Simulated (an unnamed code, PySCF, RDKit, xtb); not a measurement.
# C2H9N2V: which of the isomers drawn lies lowest?

Which of a sample of isomers of C2H9N2V is the most stable in the gas at 298.15 K, and what are its properties? The sample is small against all isomers, and the most stable one of this formula need not be in it. One structure proposed beforehand is put among the starts (marked given), to see whether the search confirms or beats it.

Plan: many cheap relaxations first (GFN2-xTB), then density-functional screening, relaxation at PBE0-D4/def2-SVP, vibrations (at GFN2-xTB) and a final energy. The numbers are computed, not measured.

1 further run of the same task is left out (set aside as unsound or not needed).

### 1 Candidates

Isomers were drawn by moving bonds and hydrogen atoms under normal valences; this is a sample, not all of them. O–O, O–halogen and N–halogen bonds and N–N–N chains are not drawn. That gives 1 candidate.

```csv
label,SMILES,spin
c400,[CH3][V]([CH3])(=[NH])[NH2],singlet
```

Candidates are built by distance geometry, with a force field where one applies, in up to four conformers (letters a to d). 6 more come from a given structure, shaken or with two atoms exchanged.

### 2 First filter: tight binding

All 8 starts are relaxed the same way. One of them, c660 (given structure shaken), in full:

File start.xyz:

```xyz
14
c660
C     -1.833630     0.139127    -0.026300
C      1.326494    -1.130463     0.233568
N      0.829443     1.817757     2.068430
N      1.682133     1.376416    -1.766310
V      0.644132     0.283699    -0.111019
H     -2.323032    -0.126357    -1.298898
H     -2.293525     1.392381    -0.177062
H     -2.335921    -0.992169     0.269332
H      0.336044    -2.003014     0.788063
H      1.792864    -1.784806     0.159660
H      0.893502    -2.337566     0.016891
H     -0.152766     1.764281     2.419469
H      1.419194     1.058728    -1.658752
H      0.708903     0.580519    -2.114075
```

Command:

```console
xtb start.xyz --gfn 2 --opt
```

Standard output, shortened:

```text
* xtb version 6.7.1
[...]
          :  # basis functions                  35          :
[...]
          :  # electrons                        32          :
[...]
          :  Hamiltonian                  GFN2-xTB          :
[...]
          :  net charge                          0          :
          :  unpaired electrons                  0          :
[...]
   *** convergence criteria satisfied after 76 iterations ***
[...]
   *** GEOMETRY OPTIMIZATION CONVERGED AFTER 51 ITERATIONS ***
[...]
   *** convergence criteria satisfied after 3 iterations ***
[...]
         ::                     SUMMARY                     ::
         :::::::::::::::::::::::::::::::::::::::::::::::::::::
         :: total energy             -16.555780856750 Eh    ::
         :: gradient norm              0.000902792591 Eh/a0 ::
         :: HOMO-LUMO gap              2.089966591052 eV    ::
         ::.................................................::
         :: SCC energy               -16.771555674543 Eh    ::
         :: -> isotropic ES            0.026887738042 Eh    ::
         :: -> anisotropic ES          0.010120561344 Eh    ::
         :: -> anisotropic XC          0.004778452579 Eh    ::
         :: -> dispersion             -0.007315175774 Eh    ::
         :: repulsion energy           0.215774817792 Eh    ::
         :: add. restraining           0.000000000000 Eh    ::
         :: total charge               0.000000000000 e     ::
         :::::::::::::::::::::::::::::::::::::::::::::::::::::
[...]
        16        2.0000           -0.3586108              -9.7583 (HOMO)
        17                         -0.2818059              -7.6683 (LUMO)
[...]
          | TOTAL ENERGY              -16.555780856750 Eh   |
          | GRADIENT NORM               0.000902792591 Eh/α |
          | HOMO-LUMO GAP               2.089966591052 eV   |
           -------------------------------------------------
[...]
```

### 3 The minima found

8 of the 8 relaxations converged; the search merged 3 into others by its test of bonds and energy. 5 distinct structures remain:

```csv
label,start,SMILES after,spin,energy (kcal/mol)
c534,altered,[CH3][NH][V]([CH3])[NH2] ‡,triplet,0.0
c400a,given,[CH3][V]([CH3])([NH])[NH2] ‡,singlet,3.1
c100,altered,[CH3][V]([CH3])[NH][NH2] ‡,triplet,29.0
c775,altered,[CH2][V]([CH3])([NH])[NH3] ‡,singlet,32.9
c172,altered,[CH][V]([CH3])([NH2])[NH3] ‡,singlet,48.5
```

‡ marks the bonded skeleton alone, with all bonds drawn single: no Lewis structure was assigned that passes a check against the bond lengths.

GFN2-xTB has no spin polarisation, so it can't rank spin states and is rough for open shells.

### 4 Screening with a density functional

A choice of the minima (the low ones first, few conformers of a pattern, up to a cap) and the lowest that fell apart get a single point at r2SCAN-D4/def2-SVP on the tight-binding geometry, and one at HF/STO-3G for comparison. Some singlets are also tried as triplets at the same geometry (label ending in t). Labels ending in rt stand at geometries of the second relaxation in the next step. The first, c400a:

File input.yaml:

```yaml
crystal:
  periodic: [false, false, false]
  atoms:
    - {symbol: C, position_ang: [-1.837199, 0.235073, -0.212427]}
    - {symbol: C, position_ang: [0.905914, -1.547742, 0.499977]}
    - {symbol: N, position_ang: [0.361985, 1.111341, 1.387955]}
    - {symbol: N, position_ang: [1.000967, 1.029761, -1.258345]}
    - {symbol: V, position_ang: [0.151150, 0.259858, 0.062270]}
    - {symbol: H, position_ang: [-2.007832, -0.373219, -1.113089]}
    - {symbol: H, position_ang: [-2.337393, 1.195578, -0.354473]}
    - {symbol: H, position_ang: [-2.318060, -0.268908, 0.635276]}
    - {symbol: H, position_ang: [0.350761, -1.986745, 1.338313]}
    - {symbol: H, position_ang: [1.969683, -1.603236, 0.741833]}
    - {symbol: H, position_ang: [0.727757, -2.168876, -0.390588]}
    - {symbol: H, position_ang: [0.526218, 1.686006, 2.213338]}
    - {symbol: H, position_ang: [1.583954, 1.853853, -1.368401]}
    - {symbol: H, position_ang: [0.908994, 0.547856, -2.152939]}
basis:
  gaussian: {orbitals: def2-SVP}
hamiltonian: {xc: {name: r2SCAN}, dispersion: d4}
scf: {lower_state_search: off}
output: {orbitals: {seedname: orbitals}}
```

Command:

```console
dft run input.yaml --threads 2 --pin off --max-ram 6090MiB --events-out events.jsonl --progress --plain --runs-dir runs
```

Standard output, shortened:

```text
Warning: RAYON_NUM_THREADS=2 ignored (pool sized by the plan → 2); use --threads N
Functional definition: r2SCAN
  name "r2SCAN"
[...]
1564 factors; their error is unknown
[...]
mean field -30878.17885238 eV, -1134.7521428438 hartree, gradient 2.2e-6 eV, S^2 0.000000; 0 other end points of the search recorded, 0 dependent functions left out
reference -30878.17886672 eV, -1134.7521433705 hartree; 29, 29 occupied and 103, 103 virtual orbitals, 1564 factors
Total energy: -30878.25356684 eV, -1134.7548885493 hartree
Checks for a lower state left out: stability, starts, cluster_reference, orbital_swaps, neighbouring_geometries, increment
```

Wall time 5.1 s (2 threads of Arm Neoverse V2, shared host); peak memory 0.18 GiB.

Relative energies in kcal/mol, each column from its lowest structure that stays in one piece:

```csv
label,SMILES,spin,GFN2-xTB,HF/STO-3G,r2SCAN-D4/def2-SVP
c400a,[CH3][V]([CH3])([NH])[NH2] ‡,singlet,3.1,0.0,0.0
c534,[CH3][NH][V]([CH3])[NH2] ‡,triplet,0.0,12.0,15.0
c775,[CH2][V]([CH3])([NH])[NH3] ‡,singlet,32.9,106.5,34.9
c100,[CH3][V]([CH3])[NH][NH2] ‡,triplet,29.0,70.3,59.2
c400art,[CH3][V]([CH3])(=[NH])[NH2],triplet,–,–,68.5
c775t,[CH2][V]([CH3])([NH])[NH3] ‡,triplet,–,–,77.9
c400at,[CH3][V]([CH3])([NH])[NH2] ‡,triplet,–,–,78.3
```

‡ marks the bonded skeleton alone, with all bonds drawn single: no Lewis structure was assigned that passes a check against the bond lengths.

### 5 A second relaxation of flagged starts

The search flagged some starts as rearranged, broken or without a Lewis structure after GFN2-xTB; these are relaxed at r2SCAN-D4/def2-SVP instead (label ending in r). For c400ar the bonds had in fact survived in a start of the same pattern, so nothing was lost. The first, c400ar:

File input.yaml:

```yaml
crystal:
  periodic: [false, false, false]
  atoms:
    - {symbol: C, position_ang: [-1.862200, 0.181400, -0.156400]}
    - {symbol: C, position_ang: [0.961800, -1.600300, 0.436600]}
    - {symbol: "N", position_ang: [0.586600, 1.386100, 1.677000]}
    - {symbol: N, position_ang: [1.097400, 1.234600, -1.463900]}
    - {symbol: V, position_ang: [0.192300, 0.359400, 0.172100]}
    - {symbol: H, position_ang: [-2.094200, -0.221000, -1.160700]}
    - {symbol: H, position_ang: [-2.327700, 1.244900, -0.141900]}
    - {symbol: H, position_ang: [-2.334000, -0.380800, 0.617300]}
    - {symbol: H, position_ang: [0.473600, -2.080700, 1.334700]}
    - {symbol: H, position_ang: [2.080100, -1.529700, 0.701800]}
    - {symbol: H, position_ang: [0.838400, -2.192400, -0.455900]}
    - {symbol: H, position_ang: [-0.258100, 1.780100, 2.225100]}
    - {symbol: H, position_ang: [2.032100, 0.923700, -1.479700]}
    - {symbol: H, position_ang: [0.600800, 0.865300, -2.277400]}
basis:
  gaussian:
    orbitals: def2-SVP
hamiltonian:
  xc: {name: r2SCAN}
  dispersion: d4
scf:
  lower_state_search: "off"
relax:
  f_tol: 0.01
output: {orbitals: {seedname: orbitals}}
```

Command:

```console
dft run input.yaml --threads 2 --pin off --max-ram 6090MiB --events-out events.jsonl --progress --plain --runs-dir runs
```

Standard output, shortened:

```text
Warning: RAYON_NUM_THREADS=2 ignored (pool sized by the plan → 2); use --threads N
[...]
[... 2 set-up lines as earlier in the session ...]
[...]
1564 factors; their error is unknown
[...]
mean field -30876.11413571 eV, -1134.6762659054 hartree, gradient 1.9e-6 eV, S^2 0.000000; 0 other end points of the search recorded, 0 dependent functions left out
[...]
reference -30876.11416632 eV, -1134.6762670305 hartree; 29, 29 occupied and 103, 103 virtual orbitals, 1564 factors
[...]
Atom 10 at     0.735851    -2.208296    -0.411752 Å, force     0.000344    -0.001096     0.000176 eV/Å
Atom 11 at     0.555942     1.733917     2.233638 Å, force     0.000377    -0.002380    -0.001146 eV/Å
Atom 12 at     1.584357     1.871659    -1.344347 Å, force    -0.000110    -0.001184     0.001251 eV/Å
Atom 13 at     0.970443     0.581868    -2.224111 Å, force    -0.000586     0.001332     0.000668 eV/Å
Dipole moment:     0.158739     0.165887    -0.188894 e Å
Checks for a lower state left out: stability, starts, cluster_reference, orbital_swaps, neighbouring_geometries, increment
```

Run time: 69 s. Hardware: 2 threads of Arm Neoverse V2, shared host; peak memory 0.19 GiB.

Energies at r2SCAN-D4/def2-SVP after that relaxation, from the lowest structure of the screen (which was not relaxed at this level):

```csv
label,SMILES,spin,energy (kcal/mol)
c400ar,[CH3][V]([CH3])(=[NH])[NH2],singlet,-3.1
```

### 6 Relaxing the best candidates

3 candidates are relaxed at PBE0-D4/def2-SVP (chosen among the lowest in one piece, with other spins of them). The first, c400ar:

File input.yaml:

```yaml
crystal:
  periodic: [false, false, false]
  atoms:
    - {symbol: C, position_ang: [-1.852628, 0.208642, -0.214813]}
    - {symbol: C, position_ang: [0.871541, -1.588493, 0.495111]}
    - {symbol: N, position_ang: [0.404810, 1.166743, 1.399244]}
    - {symbol: N, position_ang: [1.019804, 1.027666, -1.305791]}
    - {symbol: V, position_ang: [0.147175, 0.258295, 0.094428]}
    - {symbol: H, position_ang: [-2.039427, -0.366866, -1.141429]}
    - {symbol: H, position_ang: [-2.310272, 1.205811, -0.302128]}
    - {symbol: H, position_ang: [-2.307489, -0.319174, 0.642651]}
    - {symbol: H, position_ang: [0.273652, -2.011727, 1.322027]}
    - {symbol: H, position_ang: [1.933141, -1.589446, 0.785972]}
    - {symbol: H, position_ang: [0.735851, -2.208296, -0.411752]}
    - {symbol: H, position_ang: [0.555942, 1.733917, 2.233638]}
    - {symbol: H, position_ang: [1.584357, 1.871659, -1.344347]}
    - {symbol: H, position_ang: [0.970443, 0.581868, -2.224111]}
basis:
  gaussian: {orbitals: def2-SVP}
scf: {lower_state_search: "off"}
hamiltonian: {xc: pbe0, dispersion: d4}
relax: {f_tol: 0.006}
```

Command:

```console
dft run input.yaml --threads 2 --pin off --max-ram 6090MiB --events-out events.jsonl --progress --plain --runs-dir runs
```

Standard output, shortened:

```text
Warning: RAYON_NUM_THREADS=2 ignored (pool sized by the plan → 2); use --threads N
[...]
Functional definition: PBE0
  name "PBE0"
[...]
1535 factors; integrals over basis functions are off by at most 3.7e-4 eV
[...]
mean field -30869.25825921 eV, -1134.4243170914 hartree, gradient 5.5e-6 eV, S^2 0.000000; 0 other end points of the search recorded, 0 dependent functions left out
[...]
Atom 10 at     0.740579    -2.206585    -0.406639 Å, force    -0.000085     0.000198     0.000173 eV/Å
Atom 11 at     0.546887     1.708608     2.220200 Å, force    -0.000592    -0.002745     0.001246 eV/Å
Atom 12 at     1.580806     1.869072    -1.335099 Å, force    -0.000140    -0.000041     0.000363 eV/Å
Atom 13 at     0.967304     0.587136    -2.223311 Å, force     0.000384     0.000646     0.000188 eV/Å
Dipole moment:     0.158822     0.174662    -0.170943 e Å
Checks for a lower state left out: stability, starts, cluster_reference, orbital_swaps, neighbouring_geometries, increment
```

It took 25 s on 2 threads of Arm Neoverse V2, shared host; peak memory 0.34 GiB.

Energy change by step (eV): 0.0000, -0.0098, -0.0111, -0.0111, -0.0111, -0.0112.

After the run. Bond lengths: C1–V5 2.019 Å, C2–V5 2.019 Å, N3–V5 1.593 Å, N4–V5 1.811 Å, C1–H6 1.106 Å, C1–H7 1.100 Å, C1–H8 1.103 Å, C2–H9 1.103 Å, C2–H10 1.100 Å, C2–H11 1.106 Å, N3–H12 1.018 Å, N4–H13 1.014 Å, N4–H14 1.020 Å. Some angles: C1–V5–C2 111.1°, C1–V5–N3 106.8°, C1–V5–N4 111.9°, C2–V5–N3 106.8°, C2–V5–N4 111.9°, N3–V5–N4 108.2°, V5–C1–H6 107.9°, V5–C1–H7 112.9°, V5–C1–H8 108.2°, V5–C2–H9 108.2°.

### 7 After refinement

In the column r2SCAN-D4/def2-SVP, labels ending in r are relaxed at that level and the others are single points on GFN2-xTB geometries, so part of their difference is relaxation.

```csv
label,spin,r2SCAN-D4/def2-SVP (kcal/mol),"PBE0-D4/def2-SVP, relaxed (kcal/mol)",time,note
c534,triplet,15.0,0.0,3.6 min,
c400a,singlet,0.0,6.5,38 s,same minimum as c400ar
c400ar,singlet,-3.1,6.5,25 s,
```

c534: Bond lengths: C1–N3 1.441 Å, C2–V5 2.057 Å, N3–V5 1.838 Å, N4–V5 1.851 Å, C1–H6 1.104 Å, C1–H7 1.107 Å, C1–H8 1.107 Å, C2–H9 1.106 Å, C2–H10 1.103 Å, C2–H11 1.107 Å, N3–H12 1.019 Å, N4–H13 1.017 Å, N4–H14 1.019 Å. Some angles: C1–N3–V5 126.4°, C2–V5–N3 112.0°, C2–V5–N4 122.0°, N3–V5–N4 119.7°, C1–N3–H12 112.4°, V5–N3–H12 121.1°, N3–C1–H6 110.4°, N3–C1–H7 113.0°, N3–C1–H8 113.0°, V5–C2–H9 111.4°.

c400a: Bond lengths: C1–V5 2.019 Å, C2–V5 2.019 Å, N3–V5 1.593 Å, N4–V5 1.811 Å, C1–H6 1.106 Å, C1–H7 1.100 Å, C1–H8 1.103 Å, C2–H9 1.103 Å, C2–H10 1.100 Å, C2–H11 1.106 Å, N3–H12 1.018 Å, N4–H13 1.014 Å, N4–H14 1.020 Å. Some angles: C1–V5–C2 111.0°, C1–V5–N3 106.8°, C1–V5–N4 111.9°, C2–V5–N3 106.8°, C2–V5–N4 111.9°, N3–V5–N4 108.2°, V5–C1–H6 107.8°, V5–C1–H7 113.0°, V5–C1–H8 108.1°, V5–C2–H9 108.1°.

c400ar: Bond lengths: C1–V5 2.019 Å, C2–V5 2.019 Å, N3–V5 1.593 Å, N4–V5 1.811 Å, C1–H6 1.106 Å, C1–H7 1.100 Å, C1–H8 1.103 Å, C2–H9 1.103 Å, C2–H10 1.100 Å, C2–H11 1.106 Å, N3–H12 1.018 Å, N4–H13 1.014 Å, N4–H14 1.020 Å. Some angles: C1–V5–C2 111.1°, C1–V5–N3 106.8°, C1–V5–N4 111.9°, C2–V5–N3 106.8°, C2–V5–N4 111.9°, N3–V5–N4 108.2°, V5–C1–H6 107.9°, V5–C1–H7 112.9°, V5–C1–H8 108.2°, V5–C2–H9 108.2°.

### 8 Harmonic analysis of the finalists

The lowest few go on as finalists. In this search the thermal terms come from GFN2-xTB at its own nearest minimum. The first, c400ar:

File start.xyz:

```xyz
14
c400ar
C     -1.847467     0.208646    -0.209665
C      0.869053    -1.582633     0.496958
N      0.399341     1.149688     1.382710
N      1.017406     1.026553    -1.304510
V      0.149003     0.258165     0.085972
H     -2.039707    -0.370897    -1.131332
H     -2.291277     1.210327    -0.306955
H     -2.309536    -0.306831     0.649559
H      0.274678    -2.008566     1.323205
H      1.929830    -1.572084     0.787607
H      0.740579    -2.206585    -0.406639
H      0.546887     1.708608     2.220200
H      1.580806     1.869072    -1.335099
H      0.967304     0.587136    -2.223311
```

Command:

```console
xtb start.xyz --gfn 2 --ohess tight
```

Standard output, shortened:

```text
[...]
         ::                     SUMMARY                     ::
         :::::::::::::::::::::::::::::::::::::::::::::::::::::
         :: total energy             -16.555794830729 Eh    ::
         :: gradient norm              0.000280186725 Eh/a0 ::
         :: HOMO-LUMO gap              2.090378670552 eV    ::
         ::.................................................::
         :: SCC energy               -16.771953432577 Eh    ::
         :: -> isotropic ES            0.026877993253 Eh    ::
         :: -> anisotropic ES          0.010128692966 Eh    ::
         :: -> anisotropic XC          0.004755316364 Eh    ::
         :: -> dispersion             -0.007315969782 Eh    ::
         :: repulsion energy           0.216158601848 Eh    ::
         :: add. restraining           0.000000000000 Eh    ::
         :: total charge              -0.000000000000 e     ::
         :::::::::::::::::::::::::::::::::::::::::::::::::::::
[...]
          | TOTAL ENERGY              -16.555794830922 Eh   |
          | TOTAL ENTHALPY            -16.440689095688 Eh   |
          | TOTAL FREE ENERGY         -16.486073815840 Eh   |
          | GRADIENT NORM               0.000279947806 Eh/α |
[...]
```

### 9 Zero-point energy and free-energy terms

As xtb prints them, at 298.15 K, with its own treatment of low modes:

```csv
label,SMILES,spin,lowest mode (cm⁻¹),zero-point (kcal/mol),G − E (kcal/mol)
c534,[CH3][NH][V]([CH3])[NH2] ‡,triplet,13,67.4,45.6
c400ar,[CH3][V]([CH3])(=[NH])[NH2],singlet,66,65.2,43.8
```

‡ marks the bonded skeleton alone, with all bonds drawn single: no Lewis structure was assigned that passes a check against the bond lengths.

### 10 Energies at the top level

Single points at CCSD(T)/def2-SVP + MP2/def2-TZVPP - MP2/def2-SVP on the refined geometries decide the order.

c534, CCSD(T)/def2-SVP:

File input.yaml:

```yaml
crystal:
  periodic: [false, false, false]
  atoms:
    - {symbol: C, position_ang: [-2.012470, 0.635866, 1.022872]}
    - {symbol: C, position_ang: [1.122116, -1.755873, 0.113532]}
    - {symbol: N, position_ang: [-0.604069, 0.878835, 0.839201]}
    - {symbol: N, position_ang: [1.460991, 1.200229, -1.571007]}
    - {symbol: V, position_ang: [0.475115, 0.117373, -0.438574]}
    - {symbol: H, position_ang: [-2.387936, -0.057452, 0.250097]}
    - {symbol: H, position_ang: [-2.624398, 1.555085, 0.940951]}
    - {symbol: H, position_ang: [-2.246827, 0.171627, 1.999843]}
    - {symbol: H, position_ang: [0.282068, -2.473317, 0.171125]}
    - {symbol: H, position_ang: [1.655843, -1.780788, 1.078093]}
    - {symbol: H, position_ang: [1.818547, -2.111606, -0.670545]}
    - {symbol: H, position_ang: [-0.216714, 1.480586, 1.564018]}
    - {symbol: H, position_ang: [1.368710, 2.207204, -1.680505]}
    - {symbol: H, position_ang: [2.250999, 0.883686, -2.131342]}
basis:
  gaussian:
    orbitals: def2-SVP
magnetization:
  spin_polarized: true
  initial_magnetization: 2
scf:
  omitted_lower_state_checks: [cluster_reference]
correlation:
  method: ccsd_t
  frozen_orbitals: {"N": 1, H: 0, V: 5, C: 1}
```

Command:

```console
dft run input.yaml --threads 2 --pin off --max-ram 6090MiB --events-out events.jsonl --progress --plain --runs-dir runs
```

Standard output, shortened:

```text
Warning: RAYON_NUM_THREADS=2 ignored (pool sized by the plan → 2); use --threads N
Functional definition: HF
  name "HF"
[...]
1400 factors; integrals over basis functions are off by at most 1.3e-3 eV
[...]
mean field -30816.52500128 eV, -1132.4864056061 hartree, gradient 2.9e-6 eV, S^2 2.040643; 9 other end points of the search recorded, 0 dependent functions left out
9 core orbitals not correlated: weight in the atoms' cores, before any rotation towards them, 1.000 or more for the frozen orbitals, at most 0.000 for the correlated occupied ones
reference -30816.52500128 eV, -1132.4864056061 hartree; 21, 19 occupied and 102, 104 virtual orbitals, 1400 factors
second order -24.63486716 eV of doubles, -0.00000000 eV of singles
cycle   1  -25.46675842 eV  change   -8.3e-1 eV  update   1.6e-1
[...]
cycle  33  -26.57811368 eV  change   -1.6e-5 eV  update   1.5e-5
perturbative correction -0.99419667 eV, -0.0365360536 hartree
Total energy: -30844.09731163 eV, -1133.4996693222 hartree
Checks for a lower state left out: cluster_reference
```

Wall time 6.4 min (2 threads of Arm Neoverse V2, shared host); peak memory 2.5 GiB.

### 11 c534 at MP2/def2-TZVPP

Changes to input.yaml since step 10:

```diff
@@ -5,3 +5,3 @@
     - {symbol: C, position_ang: [1.122116, -1.755873, 0.113532]}
-    - {symbol: N, position_ang: [-0.604069, 0.878835, 0.839201]}
+    - {symbol: "N", position_ang: [-0.604069, 0.878835, 0.839201]}
     - {symbol: N, position_ang: [1.460991, 1.200229, -1.571007]}
@@ -19,3 +19,3 @@
   gaussian:
-    orbitals: def2-SVP
+    orbitals: def2-TZVPP
 magnetization:
@@ -23,6 +23,4 @@
   initial_magnetization: 2
-scf:
-  omitted_lower_state_checks: [cluster_reference]
 correlation:
-  method: ccsd_t
+  method: mp2
   frozen_orbitals: {"N": 1, H: 0, V: 5, C: 1}
```

Command:

```console
dft run input.yaml --threads 2 --pin off --max-ram 6090MiB --events-out events.jsonl --progress --plain --runs-dir runs
```

Standard output, shortened:

```text
Warning: RAYON_NUM_THREADS=2 ignored (pool sized by the plan → 2); use --threads N
[... 2 set-up lines as earlier in the session ...]
[...]
1897 factors; integrals over basis functions are off by at most 9.8e-4 eV
[...]
mean field -30826.10787642 eV, -1132.8385697721 hartree, gradient 4.5e-6 eV, S^2 2.034329; 9 other end points of the search recorded, 0 dependent functions left out
9 core orbitals not correlated: weight in the atoms' cores, before any rotation towards them, 1.000 or more for the frozen orbitals, at most 0.000 for the correlated occupied ones
reference -30826.10787642 eV, -1132.8385697721 hartree; 21, 19 occupied and 284, 286 virtual orbitals, 1897 factors
second order -33.44376838 eV of doubles, -0.00000000 eV of singles
Total energy: -30859.55164480 eV, -1134.0676055910 hartree
```

Run time: 2.2 min. Hardware: 2 threads of Arm Neoverse V2, shared host; peak memory 1.2 GiB.

(Part 1 of 2 ends here.)
